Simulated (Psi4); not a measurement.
# TiH4O4 (SMILES O[Ti](O)(O)O): DSD-PBEP86/def2-SVP (density fitting for correlation)

Aim: the energy change on altering one bond length of TiH4O4 at DSD-PBEP86/def2-SVP (density fitting for correlation), from 2 runs. Input form: a Python script.

Program for the calculation: Psi4 1.11.

2 further runs of the same task are left out: 1 that didn't finish, 1 set aside as unsound or not needed.

## (1) Starting point

The species is TiH4O4 (9 atoms), meant as a singlet with charge 0. As SMILES, `O[Ti](O)(O)O`. The shape is that of a PBE0-D4/def2-TZVP optimisation. This is one conformer, not always the lowest.

Bond lengths: O1–Ti2 1.801 Å, Ti2–O3 1.801 Å, Ti2–O4 1.801 Å, Ti2–O5 1.801 Å, O1–H6 0.958 Å, O3–H7 0.958 Å, O4–H8 0.958 Å, O5–H9 0.958 Å. Angles: O1–Ti2–O3 108.5°, O1–Ti2–O4 109.9°, O1–Ti2–O5 110.0°, O3–Ti2–O4 110.0°, O3–Ti2–O5 109.9°, O4–Ti2–O5 108.5°, Ti2–O1–H6 129.5°, Ti2–O3–H7 129.5°, Ti2–O4–H8 129.5°, Ti2–O5–H9 129.6°.

## (2) The energy at DSD-PBEP86/def2-SVP (density fitting for correlation)

Contents of h4o4ti.xyz:

```xyz
9
H4O4Ti
O     -0.125250     1.268390    -1.272730
Ti     0.000070     0.000090    -0.000050
O      1.651710    -0.715310    -0.066120
O     -1.235630    -1.279200    -0.283830
O     -0.290490     0.726280     1.622320
H     -0.813470     1.413950    -1.922910
H      2.270980    -0.885970     0.644480
H     -1.123140    -2.176250    -0.600550
H     -0.334770     1.648010     1.879390
```

Contents of h4o4ti.py:

```python
import psi4

psi4.set_memory(2200000000)
psi4.set_num_threads(1)
psi4.core.set_output_file('h4o4ti.out', False)

with open('h4o4ti.xyz') as f:
    atoms = ''.join(f.readlines()[2:])
geom = psi4.geometry('0 1\n' + atoms + 'symmetry c1')

psi4.set_options({
    'basis': 'def2-SVP',
    'puream': True,
    'e_convergence': 1e-09,
    'd_convergence': 1e-08,
    'scf_type': 'pk',
    'dft_radial_points': 99,
    'dft_spherical_points': 590,
    'num_frozen_docc': 9,
})

e, wfn = psi4.energy("DSD-PBEP86", return_wfn=True)
print('E =', round(e, 9))
```

On the command line:

```bash
$ python h4o4ti.py
```

h4o4ti.out:

```text
[...]
  Running in c1 symmetry.
[...]
  Nuclear repulsion =  327.335093136810826
[...]
  Multiplicity = 1
[...]
  Nalpha       = 29
  Nbeta        = 29
[...]
    Number of basis functions: 107
[...]
   @RKS iter   1: -1150.46161470921425   -1.50199e+00   1.10764e-02 DIIS/ADIIS
[...]
   @RKS iter  13: -1151.04912352708311   -4.09273e-12   8.61671e-09 DIIS
[...]
    Orbital Energies [Eh]
    ---------------------
    Doubly Occupied:
       1A   -181.919987     2A    -21.101306     3A    -20.048407
       4A    -20.048379     5A    -20.048366     6A    -20.048360
       7A    -17.589396     8A    -17.589213     9A    -17.589213
      10A     -2.835243    11A     -1.823751    12A     -1.822653
      13A     -1.822648    14A     -1.173555    15A     -1.160571
      16A     -1.160118    17A     -1.160109    18A     -0.611421
      19A     -0.611003    20A     -0.610985    21A     -0.607155
      22A     -0.484496    23A     -0.475312    24A     -0.465311
      25A     -0.455716    26A     -0.455710    27A     -0.425875
      28A     -0.424943    29A     -0.424929
[...]
  @RKS Final Energy: -1151.04912352708311
   => Energetics <=
    Nuclear Repulsion Energy =            327.3350931368108263
    One-Electron Energy =               -2231.0762641233782233
    Two-Electron Energy =                 774.8089999271184070
    DFT Exchange-Correlation Energy =     -22.1169524676340323
    Empirical Dispersion Energy =           0.0000000000000000
    VV10 Nonlocal Energy =                  0.0000000000000000
    Total Energy =                      -1151.0491235270831112
[...]
 Multipole Moments:
 ------------------------------------------------------------------------------------
     Multipole            Electronic (a.u.)      Nuclear  (a.u.)        Total (a.u.)
 ------------------------------------------------------------------------------------
 L = 1.  Multiply by 2.5417464519 to convert [e a0] to [Debye]
 Dipole X            :          0.0000540           -0.0006373           -0.0005833
 Dipole Y            :          0.0005745           -0.0005809           -0.0000064
 Dipole Z            :          0.0000991            0.0005717            0.0006709
 Magnitude           :                                                    0.0008890
[...]
```

The script printed:

```text
E = -1151.620269275
```

Wall time 40 s (1 thread of AMD EPYC 7R43 (Zen 3), shared host); peak memory 1 GiB.

## (3) The distorted shape at the same level

Contents of job.py:

```python
import psi4

psi4.set_memory('2200 MB')
psi4.set_num_threads(1)
psi4.set_output_file('output.dat', False)

mol = psi4.geometry("""
0 1
O     -0.187912     1.902563    -1.909093
Ti     0.000070     0.000090    -0.000050
O      1.651710    -0.715310    -0.066120
O     -1.235630    -1.279200    -0.283830
O     -0.290490     0.726280     1.622320
H     -0.876132     2.048123    -2.559273
H      2.270980    -0.885970     0.644480
H     -1.123140    -2.176250    -0.600550
H     -0.334770     1.648010     1.879390
symmetry c1
no_reorient
no_com
""")

options = {'puream': True, 'e_convergence': 1e-09, 'd_convergence': 1e-08, 'scf_type': 'pk', 'dft_radial_points': 99, 'dft_spherical_points': 590, 'num_frozen_docc': 9}
psi4.set_options(options)

e_tot, wfn = psi4.energy('dsd-pbep86/def2-SVP', return_wfn=True)
print('E =', round(e_tot, 9))
```

On the command line:

```bash
$ python job.py
```

output.dat:

```text
[...]
  Running in c1 symmetry.
[...]
  Nuclear repulsion =  300.392787300649843
[...]
  Multiplicity = 1
[...]
  Nalpha       = 29
  Nbeta        = 29
[...]
    Number of basis functions: 107
[...]
   @RKS iter   1: -1150.18836377532284   -1.57086e+00   1.16914e-02 ADIIS/DIIS
[...]
   @RKS iter  16: -1150.91308812855414   -2.50111e-11   5.97101e-09 DIIS
[...]
    Orbital Energies [Eh]
    ---------------------
    Doubly Occupied:
       1A   -182.008661     2A    -21.182912     3A    -20.100680
       4A    -20.096276     5A    -20.095301     6A    -19.946757
       7A    -17.672087     8A    -17.671801     9A    -17.671293
      10A     -2.902923    11A     -1.891017    12A     -1.889664
      13A     -1.878446    14A     -1.214704    15A     -1.205878
      16A     -1.202626    17A     -1.031809    18A     -0.658452
      19A     -0.654365    20A     -0.651105    21A     -0.524265
      22A     -0.512116    23A     -0.498688    24A     -0.491575
      25A     -0.476693    26A     -0.466512    27A     -0.456505
      28A     -0.311655    29A     -0.303352
[...]
  @RKS Final Energy: -1150.91308812855414
   => Energetics <=
    Nuclear Repulsion Energy =            300.3927873006498430
    One-Electron Energy =               -2175.6029887373042584
    Two-Electron Energy =                 746.3676606219540872
    DFT Exchange-Correlation Energy =     -22.0705473138537727
    Empirical Dispersion Energy =           0.0000000000000000
    VV10 Nonlocal Energy =                  0.0000000000000000
    Total Energy =                      -1150.9130881285541363
[...]
 Multipole Moments:
 ------------------------------------------------------------------------------------
     Multipole            Electronic (a.u.)      Nuclear  (a.u.)        Total (a.u.)
 ------------------------------------------------------------------------------------
 L = 1.  Multiply by 2.5417464519 to convert [e a0] to [Debye]
 Dipole X            :          1.3311274           -1.0584318            0.2726955
 Dipole Y            :        -12.0527498           10.7913888           -1.2613610
 Dipole Z            :         12.1893568          -10.8297124            1.3596444
 Magnitude           :                                                    1.8745739
[...]
```

The script printed:

```text
E = -1151.498336701
```

Run time: 44 s. Hardware: 1 thread of AMD EPYC 7R43 (Zen 3), shared host; peak memory 0.99 GiB.

## (4) Outcome

At DSD-PBEP86/def2-SVP (density fitting for correlation), 9 core orbitals frozen:

| quantity | value |
| --- | --- |
| first shape: total energy | -1151.62027 Eh |
| first shape: HOMO energy (SCF part's orbitals) | -11.56 eV |
| first shape: LUMO energy (SCF part's orbitals) | 1.10 eV |
| first shape: HOMO–LUMO gap (SCF part's orbitals) | 12.66 eV |
| distorted shape: total energy | -1151.49834 Eh |
| distorted shape: HOMO energy (SCF part's orbitals) | -8.25 eV |
| distorted shape: LUMO energy (SCF part's orbitals) | -0.79 eV |
| distorted shape: HOMO–LUMO gap (SCF part's orbitals) | 7.47 eV |
| energy change with the O1–Ti2 bond stretched from 1.801 to 2.702 Å | 3.318 eV |

In words: With the O1–Ti2 bond stretched from 1.801 to 2.702 Å the energy rises by 3.32 eV (77 kcal/mol). The first shape isn't relaxed at this level, so the change isn't measured from a minimum.
